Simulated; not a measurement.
# Ta3W: from a guess to a relaxed structure, part 3 of 4

Aim: relax a trial structure of Ta3W and see where it ends.

DFT PBE, scalar-relativistic, plane waves, PAW. Earlier steps stand in the parts before.

### 4 Coarse relaxation, continued

The end of the coarse run is made exact in the group found at a tolerance of 0.06 Å and reduced to its primitive cell.

File input.yaml:

```yaml
crystal:
  lattice:
    - [2.4111164354, -5.2042762701, 0.0]
    - [2.4111164354, 5.2042762701, 0.0]
    - [0.0, 0.0, 3.1648796814]
  atoms:
    - { symbol: Ta, position: [0.5, 0.5, 0.0] }
    - { symbol: Ta, position: [0.7965746686, 0.2034253314, 0.0] }
    - { symbol: Ta, position: [0.2034253314, 0.7965746686, 0.0] }
    - { symbol: W, position: [0.0, 0.0, 0.5] }
basis:
  ecutwfc: 420
kpoints:
  mp_grid: { grid: [4, 4, 6] }
hamiltonian:
  xc: pbe
scf:
  occupations: { method: gaussian, width: 0.1 }
  lower_state_search: "off"
output:
  forces: true
  stress: true
  eigenvalues: true
relax:
  adjacent_minimum: "off"
  f_tol: 0.04
  max_steps: 70
  cell: { stress_tol: 0.4 }
```

Started as:

```console
dft run input.yaml --threads 1 --pin off --max-ram 2560MiB --backend cpu --events-out ev --progress --plain --runs-dir out
```

The program printed, shortened:

```text
[...]
relax step   5: F+E_penalty+E_count = -40178.18870101 eV  Δ(F+E_penalty+E_count) = +6.251e-5 eV  max|allowed force component| = 3.924e-2 eV/Å  Δτ_max = 0.0000 Å  P = -0.064 GPa  Ω = 79.095 Å³  stress off target by 1.95e-1 GPa  SCF on the basis re-selected at this cell (its energy is not [...]
SCF converged after 4 iterations
Free energy (F): -40178.188701 eV
[...]
E sigma→0 (E₀):  -40178.179889 eV
[...]
  cell:  # Å, volume = 79.0954 Å³
    - [2.42509790418689, -5.234069396034137, 0.0]
    - [2.42509790418689, 5.234069396034137, 0.0]
    - [0.0, 0.0, 3.1156759607044]
  atoms:
    - { symbol: Ta, position: [0.5, 0.5, 0.0] }
    - { symbol: Ta, position: [0.7967665473219131, 0.2032334526780869, 0.0] }
    - { symbol: Ta, position: [0.2032334526780869, 0.7967665473219131, 0.0] }
    - { symbol: W, position: [5.208227408653066e-21, -5.2082274086530856e-21, 0.5000000000000001] }
```

Wall time 21 s (1 thread of Arm Neoverse V1, shared host); peak memory 0.38 GiB.

### 5 Relaxation on the finer mesh

The end of the coarse run is made exact in the group found at a tolerance of 0.06 Å and reduced to its primitive cell.

File input.yaml:

```yaml
crystal:
  lattice:
    - [2.4250979042, -5.234069396, 0.0]
    - [2.4250979042, 5.234069396, 0.0]
    - [0.0, 0.0, 3.1156759607]
  atoms:
    - { symbol: Ta, position: [0.5, 0.5, 0.0] }
    - { symbol: Ta, position: [0.7967665473, 0.2032334527, 0.0] }
    - { symbol: Ta, position: [0.2032334527, 0.7967665473, 0.0] }
    - { symbol: W, position: [0.0, 0.0, 0.5] }
basis:
  ecutwfc: 420
kpoints:
  mp_grid: { grid: [10, 10, 14] }
hamiltonian:
  xc: pbe
scf:
  occupations: { method: gaussian, width: 0.1 }
output:
  forces: true
  stress: true
  eigenvalues: true
  write_density: true
  write_potential: true
  elf: true
  volumetric_format: npy
relax:
  adjacent_minimum: "off"
  f_tol: 0.01
  max_steps: 80
  cell: { stress_tol: 0.05 }
```

Started as:

```console
dft run input.yaml --threads 1 --pin off --max-ram 2560MiB --backend cpu --events-out ev --progress --plain --runs-dir out
```

The program printed:

```text
Warning: RAYON_NUM_THREADS=1 ignored (pool sized by the plan → 1); use --threads N
[... 9 set-up lines as earlier in the session ...]
Crystal: 4 atoms, lattice volume = 79.095 Å³
Basis set: ecut = 420 eV, 1543 PW (Γ), exchange–correlation on 80×80×48 points (8 copies of the dense FFT grid, shifted against one another)
Bands: 32, of which v1, the nominal top of the filled ones, is band 27 counted from 1 (26 counted from 0)
[... 2 set-up lines as earlier in the session ...]
k-points: 248 of 1400
[... 8 set-up lines as earlier in the session ...]
SCF iter   1: F=—  HF=-40178.159084 eV  |F-HF|=—  |Δ(HF+E_count)|=         —  Δρ=7.09e-3  dr2=4.36e-2  ethr=1.77e-3  ⟨swp⟩=4.2  Hψ=31868  notcnv=0
preconditioner: auto → Kerker (q_TF=auto, 2.552 Å⁻¹)  [metal: Δε(μ)=0.006 eV  Ē_g=3.805 eV  σ=0.100 eV  W_gap=0.03  n_scr=26 (ndim 8)  ℏωp=19.1 eV  f_vac=0.000  D(μ)=3.81/eV (n_scr^D=32)]
SCF iter   2: F=—  HF=-40178.151261 eV  |F-HF|=—  |Δ(HF+E_count)|=   7.82e-3  Δρ=4.23e-3  dr2=1.72e-2  ethr=8.23e-5  ⟨swp⟩=1.0  Hψ=9920  notcnv=0  defer=1
SCF iter   3: F=—  HF=-40178.146444 eV  |F-HF|=—  |Δ(HF+E_count)|=   4.82e-3  Δρ=6.19e-4  dr2=3.47e-4  ethr=3.24e-5  ⟨swp⟩=2.0  Hψ=10081  notcnv=0  defer=1
SCF iter   4: F=—  HF=-40178.146382 eV  |F-HF|=—  |Δ(HF+E_count)|=   6.20e-5  Δρ=1.40e-4  dr2=2.33e-5  ethr=6.54e-7  ⟨swp⟩=2.0  Hψ=10484  notcnv=0  defer=1
SCF iter   5: F=—  HF=-40178.146378 eV  |F-HF|=—  |Δ(HF+E_count)|=   4.24e-6  Δρ=4.19e-5  dr2=1.41e-6  ethr=4.40e-8  ⟨swp⟩=2.0  Hψ=9762  notcnv=0  defer=2
SCF iter   6: F=-40178.146378 eV  HF=-40178.146378 eV  |F-HF|=1.15e-9  |Δ(HF+E_count)|=   1.00e-7  Δρ=9.72e-6  dr2=8.34e-8  ethr=1.89e-10  ⟨swp⟩=10.0  Hψ=57012  notcnv=0
SCF 1 converged in 6 iterations: F = -40178.146378 eV  dr2 = 8.34e-8
relax step   1: F+E_penalty+E_count = -40178.14637769 eV  Δ(F+E_penalty+E_count) = +0.000e0 eV  max|allowed force component| = 2.701e-3 eV/Å  Δτ_max = 0.0000 Å  P = +0.264 GPa  Ω = 79.095 Å³  (6 SCF iters, dr2 threshold 1.00e-7 eV, accepted)
Crystal: 4 atoms, lattice volume = 79.314 Å³
Basis set: ecut = 420 eV, 1547 PW (Γ), exchange–correlation on 80×80×48 points (8 copies of the dense FFT grid, shifted against one another)
[... 2 set-up lines as earlier in the session ...]
iter 1 solved again at ethr=8.81e-6 eV; its pass at ethr=3.10e-3 eV (dr2=4.67e-3 eV) is discarded
SCF iter   1: F=—  HF=-40178.149139 eV  |F-HF|=—  |Δ(HF+E_count)|=         —  Δρ=1.79e-3  dr2=4.61e-3  ethr=8.81e-6  ⟨swp⟩=1.9  Hψ=40612  notcnv=0
preconditioner: auto → Kerker (q_TF=auto, 2.551 Å⁻¹)  [metal: Δε(μ)=0.003 eV  Ē_g=3.779 eV  σ=0.100 eV  W_gap=0.02  n_scr=26 (ndim 8)  ℏωp=19.1 eV  f_vac=0.000  D(μ)=4.02/eV (n_scr^D=40)]
SCF iter   2: F=—  HF=-40178.148642 eV  |F-HF|=—  |Δ(HF+E_count)|=   4.98e-4  Δρ=9.29e-4  dr2=1.05e-3  ethr=8.70e-6  ⟨swp⟩=1.3  Hψ=8048  notcnv=0
SCF iter   3: F=—  HF=-40178.148475 eV  |F-HF|=—  |Δ(HF+E_count)|=   1.67e-4  Δρ=1.53e-4  dr2=2.53e-5  ethr=1.98e-6  ⟨swp⟩=2.0  Hψ=9201  notcnv=0
SCF iter   4: F=—  HF=-40178.148468 eV  |F-HF|=—  |Δ(HF+E_count)|=   6.55e-6  Δρ=3.35e-5  dr2=1.09e-6  ethr=4.77e-8  ⟨swp⟩=2.0  Hψ=10275  notcnv=0
iter 5 did not close the SCF: its close was put off for the readings that it lacked (scf_convergence_deferred on its scf_iter line)
SCF iter   5: F=-40178.148468 eV  HF=-40178.148468 eV  |F-HF|=1.41e-8  |Δ(HF+E_count)|=   1.47e-7  Δρ=7.63e-6  dr2=5.93e-8  ethr=2.05e-9  ⟨swp⟩=2.0  Hψ=10284  notcnv=0
SCF iter   6: F=-40178.148468 eV  HF=-40178.148468 eV  |F-HF|=4.73e-10  |Δ(HF+E_count)|=   2.26e-9  Δρ=1.72e-6  dr2=2.76e-9  ethr=1.12e-10  ⟨swp⟩=6.9  Hψ=48766  notcnv=0
SCF 2 converged in 6 iterations: F = -40178.148468 eV  dr2 = 2.76e-9
relax step   2: F+E_penalty+E_count = -40178.14846798 eV  Δ(F+E_penalty+E_count) = -2.090e-3 eV  max|allowed force component| = 6.825e-2 eV/Å  Δτ_max = 0.0087 Å  P = -0.394 GPa  Ω = 79.314 Å³  energy of the carried Pulay correction = -6.889e-5 eV  (6 SCF iters, dr2 threshold 4.00e-7 eV, accepted)
Crystal: 4 atoms, lattice volume = 78.954 Å³
iter 1 solved again at ethr=1.57e-5 eV; its pass at ethr=3.10e-3 eV (dr2=8.34e-3 eV) is discarded
SCF iter   1: F=—  HF=-40178.151097 eV  |F-HF|=—  |Δ(HF+E_count)|=         —  Δρ=1.91e-3  dr2=8.29e-3  ethr=1.57e-5  ⟨swp⟩=2.6  Hψ=39752  notcnv=0
preconditioner: auto → Kerker (q_TF=auto, 2.553 Å⁻¹)  [metal: Δε(μ)=0.002 eV  Ē_g=3.792 eV  σ=0.100 eV  W_gap=0.01  n_scr=26 (ndim 8)  ℏωp=19.2 eV  f_vac=0.000  D(μ)=4.13/eV (n_scr^D=40)]
SCF iter   2: F=—  HF=-40178.150293 eV  |F-HF|=—  |Δ(HF+E_count)|=   8.04e-4  Δρ=8.43e-4  dr2=1.41e-3  ethr=1.56e-5  ⟨swp⟩=1.7  Hψ=8424  notcnv=0
SCF iter   3: F=—  HF=-40178.150086 eV  |F-HF|=—  |Δ(HF+E_count)|=   2.07e-4  Δρ=1.76e-4  dr2=4.85e-5  ethr=2.66e-6  ⟨swp⟩=1.8  Hψ=8746  notcnv=0
SCF iter   4: F=—  HF=-40178.150077 eV  |F-HF|=—  |Δ(HF+E_count)|=   9.45e-6  Δρ=3.34e-5  dr2=1.16e-6  ethr=9.15e-8  ⟨swp⟩=2.0  Hψ=9802  notcnv=0
iter 5 did not close the SCF: its close was put off for the readings that it lacked (scf_convergence_deferred on its scf_iter line)
SCF iter   5: F=-40178.150077 eV  HF=-40178.150077 eV  |F-HF|=3.49e-8  |Δ(HF+E_count)|=   1.88e-7  Δρ=5.67e-6  dr2=4.96e-8  ethr=2.20e-9  ⟨swp⟩=2.0  Hψ=10542  notcnv=0
SCF iter   6: F=-40178.150077 eV  HF=-40178.150077 eV  |F-HF|=8.95e-10  |Δ(HF+E_count)|=   6.89e-9  Δρ=1.12e-6  dr2=1.81e-9  ethr=9.37e-11  ⟨swp⟩=6.5  Hψ=48256  notcnv=0
SCF 3 converged in 6 iterations: F = -40178.150077 eV  dr2 = 1.81e-9
relax step   3: F+E_penalty+E_count = -40178.15007658 eV  Δ(F+E_penalty+E_count) = -1.609e-3 eV  max|allowed force component| = 8.561e-2 eV/Å  Δτ_max = 0.0109 Å  P = +0.139 GPa  Ω = 78.954 Å³  energy of the carried Pulay correction = +5.042e-5 eV  (6 SCF iters, dr2 threshold 4.00e-7 eV, accepted)
[... from here on, the SCF cycles and remarks between the steps are left out ...]
relax step   4: F+E_penalty+E_count = -40178.17038766 eV  Δ(F+E_penalty+E_count) = -2.031e-2 eV  max|allowed force component| = 2.632e-1 eV/Å  Δτ_max = 0.0638 Å  P = +1.693 GPa  Ω = 77.624 Å³  energy of the carried Pulay correction = +4.988e-4 eV  (7 SCF iters, dr2 threshold 4.00e-7 eV, accepted)
relax step   5: F+E_penalty+E_count = -40177.97739908 eV  Δ(F+E_penalty+E_count) = +1.930e-1 eV  max|allowed force component| = 7.397e-1 eV/Å  Δτ_max = 0.1636 Å  P = +8.044 GPa  Ω = 74.469 Å³  energy of the carried Pulay correction = +1.597e-3 eV  (7 SCF iters, dr2 threshold 4.00e-7 eV, rejected (line search))
relax step   6: F+E_penalty+E_count = -40178.18977973 eV  Δ(F+E_penalty+E_count) = -1.939e-2 eV  max|allowed force component| = 1.886e-1 eV/Å  Δτ_max = 0.0300 Å  P = +0.739 GPa  Ω = 77.746 Å³  energy of the carried Pulay correction = +4.624e-4 eV  (10 SCF iters, accepted)
relax step   7: F+E_penalty+E_count = -40178.19354751 eV  Δ(F+E_penalty+E_count) = -3.768e-3 eV  max|allowed force component| = 1.893e-1 eV/Å  Δτ_max = 0.0607 Å  P = -0.046 GPa  Ω = 77.758 Å³  energy of the carried Pulay correction = +4.651e-4 eV  (7 SCF iters, dr2 threshold 4.00e-7 eV, accepted)
relax step   8: F+E_penalty+E_count = -40178.20072493 eV  Δ(F+E_penalty+E_count) = -7.177e-3 eV  max|allowed force component| = 5.465e-2 eV/Å  Δτ_max = 0.0302 Å  P = +0.118 GPa  Ω = 77.803 Å³  energy of the carried Pulay correction = +4.475e-4 eV  (7 SCF iters, dr2 threshold 4.00e-7 eV, accepted)
relax step   9: F+E_penalty+E_count = -40178.20114795 eV  Δ(F+E_penalty+E_count) = -4.230e-4 eV  max|allowed force component| = 1.090e-2 eV/Å  Δτ_max = 0.0084 Å  P = +0.050 GPa  Ω = 77.779 Å³  energy of the carried Pulay correction = +4.561e-4 eV  (6 SCF iters, dr2 threshold 1.87e-7 eV, accepted)
relax step  10: F+E_penalty+E_count = -40178.20113535 eV  Δ(F+E_penalty+E_count) = +1.260e-5 eV  max|allowed force component| = 1.874e-3 eV/Å  Δτ_max = 0.0015 Å  P = -0.059 GPa  Ω = 77.842 Å³  energy of the carried Pulay correction = +4.349e-4 eV  (6 SCF iters, dr2 threshold 1.72e-8 eV, accepted)
relax step  11: F+E_penalty+E_count = -40178.20115928 eV  Δ(F+E_penalty+E_count) = -2.393e-5 eV  max|allowed force component| = 1.397e-4 eV/Å  Δτ_max = 0.0002 Å  P = -0.001 GPa  Ω = 77.813 Å³  energy of the carried Pulay correction = +4.449e-4 eV  (4 SCF iters, dr2 threshold 3.54e-8 eV, accepted)
Initial wavefunctions: pseudopotential atomic-orbital guess (no wavefunctions were taken with the density)
iter 1 solved again at ethr=8.02e-9 eV; its pass at ethr=3.10e-3 eV (dr2=4.25e-6 eV) is discarded
SCF iter   1: F=—  HF=-40178.201218 eV  |F-HF|=—  |Δ(HF+E_count)|=         —  Δρ=2.47e-4  dr2=1.93e-6  ethr=8.02e-9  ⟨swp⟩=3.5  Hψ=56851  notcnv=0
preconditioner: auto → Kerker (q_TF=auto, 2.559 Å⁻¹)  [metal: Δε(μ)=0.009 eV  Ē_g=3.845 eV  σ=0.100 eV  W_gap=0.05  n_scr=28 (ndim 8)  ℏωp=19.3 eV  f_vac=0.000  D(μ)=3.72/eV (n_scr^D=32)]
SCF iter   2: F=—  HF=-40178.201277 eV  |F-HF|=—  |Δ(HF+E_count)|=   5.87e-5  Δρ=1.27e-4  dr2=5.16e-7  ethr=3.64e-9  ⟨swp⟩=1.0  Hψ=7936  notcnv=0
SCF iter   3: F=—  HF=-40178.201299 eV  |F-HF|=—  |Δ(HF+E_count)|=   2.16e-5  Δρ=4.00e-6  dr2=1.93e-8  ethr=9.74e-10  ⟨swp⟩=2.9  Hψ=14471  notcnv=0
SCF iter   4: F=—  HF=-40178.201299 eV  |F-HF|=—  |Δ(HF+E_count)|=   1.78e-9  Δρ=1.70e-6  dr2=7.89e-10  ethr=3.65e-11  ⟨swp⟩=2.0  Hψ=9915  notcnv=0
SCF iter   5: F=—  HF=-40178.201299 eV  |F-HF|=—  |Δ(HF+E_count)|=   1.14e-9  Δρ=2.49e-7  dr2=6.33e-11  ethr=1.49e-12  ⟨swp⟩=2.0  Hψ=10445  notcnv=0
SCF iter   6: F=-40178.201299 eV  HF=-40178.201299 eV  |F-HF|=0.00e0  |Δ(HF+E_count)|=    0.00e0  Δρ=7.14e-8  dr2=1.14e-11  ethr=1.00e-12  ⟨swp⟩=6.0  Hψ=32778  notcnv=0
SCF 12 converged in 6 iterations: F = -40178.201299 eV  dr2 = 1.14e-11
relax step  12: F+E_penalty+E_count = -40178.20129852 eV  Δ(F+E_penalty+E_count) = -1.392e-4 eV  max|allowed force component| = 1.772e-4 eV/Å  Δτ_max = 0.0000 Å  P = -0.005 GPa  Ω = 77.813 Å³  stress off target by 2.15e-2 GPa  SCF on the basis re-selected at this cell (its energy is not comparable with the rows above)  (6 SCF iters)
basis re-selected at this cell: Δ(F+E_penalty+E_count) = -1.392e-4 eV, ΔP = -0.004 GPa vs the last step (what re-selecting the basis moved, of the pressure what is left beyond the Pulay correction that the steps carried, after the strain that the cell walked since its last selection, with what the two solves' SCF thresholds leave and, on support functions, any second-order correction that the steps lacked; it is no measure of the basis error at this ecutwfc). This SCF's stress stands 2.15e-2 GPa from its target on what of the cell is left free (relax.cell.stress_tol is 5.00e-2 GPa) and its largest allowed force component is 1.77e-4 eV/Å (relax.f_tol is 1.00e-2 eV/Å): within both
SCF converged after 6 iterations
Free energy (F): -40178.201299 eV
Harris-Foulkes:  -40178.201299 eV  (|F-HF|=0.00e0)
Internal energy: -40178.182679 eV  (E = F + TS)
E sigma→0 (E₀):  -40178.191989 eV
Entropy (-TS):   -0.018619 eV (-4.655 meV/atom)
Fermi energy:    17.522282 eV
--- Per-component energies (eV) ---
  E_band       = -517.656894
  E_kinetic    = 1543.829894
  E_local      = -2731.081302  (includes V_loc(G=0)·N_el)
  E_nonlocal   = 48.532428
  E_hartree    = 965.772423
  E_xc         = -919.079182
  E_vxc        = -846.725218  (∫ρ·V_xc dr)
  E_paw        = -33752.657588  (= ΣΔE_a)
  E_vpaw       = -463.757976  (= ΣTr[D̂ρ^β])
  E_aug_tail   = 0.000389  (compensation charges beyond the density's cutoff)
  E_ewald      = -5333.499741
  E_smearing   = -0.018619  (= −TS)
  E_closure    = 0.000000  (closes the sum)
  Σ components = -40178.201299   (vs F -40178.201299, Δ=0.00e0)
--- Forces (eV/Å), atoms counted from 1 ---
  atom   1  Ta     0.00000000     0.00000000     0.00000000
  atom   2  Ta     0.00000000     0.00017718     0.00000000
  atom   3  Ta     0.00000000    -0.00017718     0.00000000
  atom   4  W      0.00000000     0.00000000     0.00000000
  max |Σ_I F_I| component: 2.71e-20 eV/Å
--- Stress (GPa, compression-positive) ---
        0.021533       0.000000       0.000000
        0.000000      -0.020389       0.000000
        0.000000       0.000000      -0.015085
  P = ⅓ Tr σ = -0.0046 GPa (-0.046 kbar)
--- Band table (eV; the first three rows and the last of 248) ---
  k-point 0: bands = ["-55.9309", "-50.2913", "-50.0481", "-49.9063", "-20.3682", "-20.2991", "-19.9720", "-17.3731", "-17.0032", "-16.6666", "-16.6181", "-16.5130", "-16.4437", "-16.2868", "-16.2866", "-15.7915", "9.5189", "12.8412", "13.9439", "14.7939", "14.9121", "15.2014", "15.7212", "16.5019", "16.5998", "16.8101", "17.4192", "18.3236", "18.4114", "18.9945", "19.1694", "19.3477"]
  k-point 1: bands = ["-55.9301", "-50.2902", "-50.0470", "-49.9051", "-20.3653", "-20.2960", "-19.9914", "-17.3701", "-17.0027", "-16.6663", "-16.6417", "-16.5084", "-16.4674", "-16.3113", "-16.2823", "-15.7900", "9.6452", "12.9942", "14.0814", "14.7832", "14.9427", "15.1872", "15.8500", "16.1663", "16.6502", "17.1375", "17.3385", "18.0531", "18.5024", "18.7951", "18.9293", "19.0831"]
  k-point 2: bands = ["-55.9278", "-50.2870", "-50.0437", "-49.9019", "-20.3572", "-20.2872", "-20.0451", "-17.3616", "-17.0014", "-16.7073", "-16.6656", "-16.5429", "-16.4861", "-16.3642", "-16.2855", "-15.7856", "10.0113", "13.4354", "14.4593", "14.7242", "15.0204", "15.1374", "15.5461", "16.4860", "16.7917", "17.1321", "17.2969", "17.6035", "18.2777", "18.3627", "18.8185", "19.1920"]
  k-point 247: bands = ["-55.9143", "-50.2668", "-50.0268", "-49.8823", "-20.3483", "-20.3173", "-20.2353", "-17.3241", "-17.0656", "-16.8883", "-16.8724", "-16.7244", "-16.6467", "-16.4813", "-16.3347", "-15.7605", "13.4757", "13.5566", "13.9380", "15.1043", "15.4275", "15.4970", "15.5001", "15.6614", "15.9686", "16.5525", "16.8644", "17.0714", "18.1160", "20.3400", "20.5322", "20.8689"]
--- Relaxed structure (11 steps of the walk, 10 accepted, 1 SCFs on fresh bases) ---
  F+E_penalty+E_count = -40178.20129852 eV   max|allowed force component| = 1.772e-4 eV/Å   (the final SCF, on the basis selected at the relaxed cell)
  cell:  # Å, volume = 77.8125 Å³
    - [2.536046267423114, -5.052015512773162, 0.0]
    - [2.536046267423114, 5.052015512773162, 0.0]
    - [0.0, 0.0, 3.0366700026764266]
  atoms:
    - { symbol: Ta, position: [0.5, 0.5, 0.0] }
    - { symbol: Ta, position: [0.782349521175993, 0.21765047882400707, 0.0] }
    - { symbol: Ta, position: [0.21765047882400707, 0.782349521175993, 0.0] }
    - { symbol: W, position: [1.7372378022556038e-35, 1.7372378022556038e-35, 0.49999999999999994] }
```

Run time: 7.6 min. Hardware: 1 thread of Arm Neoverse V1, shared host; peak memory 0.72 GiB.

Relaxation path:

| step | energy from step 1 (eV/cell) | largest force component (eV/Å) | pressure (GPa) | volume (Å³) |
| --- | --- | --- | --- | --- |
| 1 | 0.0000 | 0.0027 | 0.26 | 79.10 |
| 2 | -0.0021 | 0.0683 | -0.39 | 79.31 |
| 3 | -0.0037 | 0.0856 | 0.14 | 78.95 |
| 4 | -0.0240 | 0.2632 | 1.69 | 77.62 |
| 5 | 0.1690 | 0.7397 | 8.04 | 74.47 |
| 6 | -0.0434 | 0.1886 | 0.74 | 77.75 |
| 7 | -0.0472 | 0.1893 | -0.05 | 77.76 |
| 8 | -0.0543 | 0.0546 | 0.12 | 77.80 |
| 9 | -0.0548 | 0.0109 | 0.05 | 77.78 |
| 10 | -0.0548 | 0.0019 | -0.06 | 77.84 |
| 11 | -0.0548 | 0.0001 | 0.00 | 77.81 |
| 12 | -0.0549 | 0.0002 | 0.00 | 77.81 |

Step 1 is the start. Step 12 repeats the geometry before it on a plane-wave basis chosen anew for that cell, so its energy need not be comparable with the rows above. Step 5 was tried and not accepted.

Lengths and angles in the start's conventional setting:

|  | before | after | change |
| --- | --- | --- | --- |
| a (Å) | 4.850 | 5.072 | +4.6 % |
| b (Å) | 10.468 | 10.104 | -3.5 % |
| c (Å) | 3.116 | 3.037 | -2.5 % |
| volume (Å³/atom) | 19.77 | 19.45 | -1.6 % |
| shortest distance (Å) | 2.615 | 2.619 | +0.1 % |
| space group (0.01 Å) | Cmmm | Cmmm | same |

The run keeps the 8 symmetry operations of the start, so it could not have lowered the symmetry.

The maps below are laid out on this run's own conventional cell (a, b, c = 5.072, 10.104, 3.037 Å).

Density in a lattice plane of the grid's cell (edges 10.10 and 3.04 Å, at 0.000 of the third edge), which holds Ta and W.

Ten even steps from '0' (0.12 e/Å³) to '9' (5.08 e/Å³):
```
100147610015751001674100
861001000000100000010016
692000000000000000000029
861001000000100000010016
100147610015751001674100
000176840038683004867100
```
Columns run along the first of these edges and rows up along the second, over one cell in 24 and 6 even steps from the bottom left corner. Atoms in the plane (fractional): Ta at (0.50, 0.00), Ta at (0.22, 0.00), Ta at (0.78, 0.00), W at (0.00, 0.50).

ELF in the same plane.

Values, 6 rows by 12 columns:
```
0.19 0.37 0.63 0.75 0.27 0.32 0.68 0.32 0.27 0.75 0.63 0.37
0.63 0.43 0.32 0.27 0.26 0.13 0.35 0.13 0.26 0.27 0.32 0.43
0.00 0.49 0.61 0.31 0.30 0.31 0.39 0.31 0.30 0.31 0.61 0.49
0.63 0.43 0.32 0.27 0.26 0.13 0.35 0.13 0.26 0.27 0.32 0.43
0.19 0.37 0.63 0.75 0.27 0.32 0.68 0.32 0.27 0.75 0.63 0.37
0.34 0.36 0.68 0.39 0.31 0.65 0.00 0.65 0.31 0.39 0.68 0.36
```
Columns run along the first of these edges and rows up along the second, over one cell in 12 and 6 even steps from the bottom left corner. Atoms in the plane (fractional): Ta at (0.50, 0.00), Ta at (0.22, 0.00), Ta at (0.78, 0.00), W at (0.00, 0.50).

Both are smooth fields of the valence electrons: close to the nuclei they are not physical.

Outside the cores ELF peaks at 0.62 on the Ta–Ta line, 1.6 Å from Ta; 0.56 between the atoms, 1.7 Å from Ta.

### 6 Changed: occupations.method tetrahedron, width left out

File input.yaml:

```yaml
crystal:
  lattice:
    - [2.5360462674, -5.0520155128, 0.0]
    - [2.5360462674, 5.0520155128, 0.0]
    - [0.0, 0.0, 3.0366700027]
  atoms:
    - { symbol: Ta, position: [0.5, 0.5, 0.0] }
    - { symbol: Ta, position: [0.7823495212, 0.2176504788, 0.0] }
    - { symbol: Ta, position: [0.2176504788, 0.7823495212, 0.0] }
    - { symbol: W, position: [0.0, 0.0, 0.5] }
basis:
  ecutwfc: 420
kpoints:
  mp_grid: { grid: [10, 10, 14] }
hamiltonian:
  xc: pbe
scf:
  occupations: { method: tetrahedron }
output:
  forces: true
  eigenvalues: true
  stress: true
```

Started as:

```console
dft run input.yaml --threads 1 --pin off --max-ram 2560MiB --backend cpu --events-out ev --progress --plain --runs-dir out
```

The program printed, shortened:

```text
Warning: output.forces, output.stress, relax.cell or npt_langevin: where a Kohn–Sham band that disperses or a degenerate level is filled in part under the method tetrahedron, the forces or the stress that this run publishes need not agree with its energy (scf.occupations.method in the [...]
Warning: RAYON_NUM_THREADS=1 ignored (pool sized by the plan → 1); use --threads N
[...]
[... 3 set-up lines as earlier in the session ...]
[...]
Free energy (F): -40178.192778 eV
[...]
E sigma→0 (E₀):  -40178.192778 eV
Entropy (-TS):   -0.000025 eV (-0.006 meV/atom)
Fermi energy:    17.525716 eV
[...]
--- Forces (eV/Å), atoms counted from 1 ---
  atom   1  Ta     0.00000000     0.00000000     0.00000000
  atom   2  Ta     0.00000000     0.01462080     0.00000000
  atom   3  Ta     0.00000000    -0.01462080     0.00000000
  atom   4  W      0.00000000     0.00000000     0.00000000
[...]
--- Stress (GPa, compression-positive) ---
       -0.013818       0.000000       0.000000
        0.000000      -0.121558       0.000000
        0.000000       0.000000       0.033634
  P = ⅓ Tr σ = -0.0339 GPa (-0.339 kbar)
--- Band table (eV; the first three rows and the last of 248) ---
[...]
```

Run time: 31 s. Hardware: 1 thread of Arm Neoverse V1, shared host; peak memory 0.66 GiB.

| run | ending | energy change | pressure (GPa) | gap (eV) | force (eV/Å) | cycles | time |
| --- | --- | --- | --- | --- | --- | --- | --- |
| step 5 | converged | 0 | 0.0 | 0.00 | 0.00 | - | 7.6 min |
| variant | converged | -0.2 meV/atom (σ→0) | 0.0 | 0.00 | 0.01 | 8 | 31 s |

Changing the smearing leaves the energy as it was (-0.2 meV/atom).

[end of part 3 of 4]
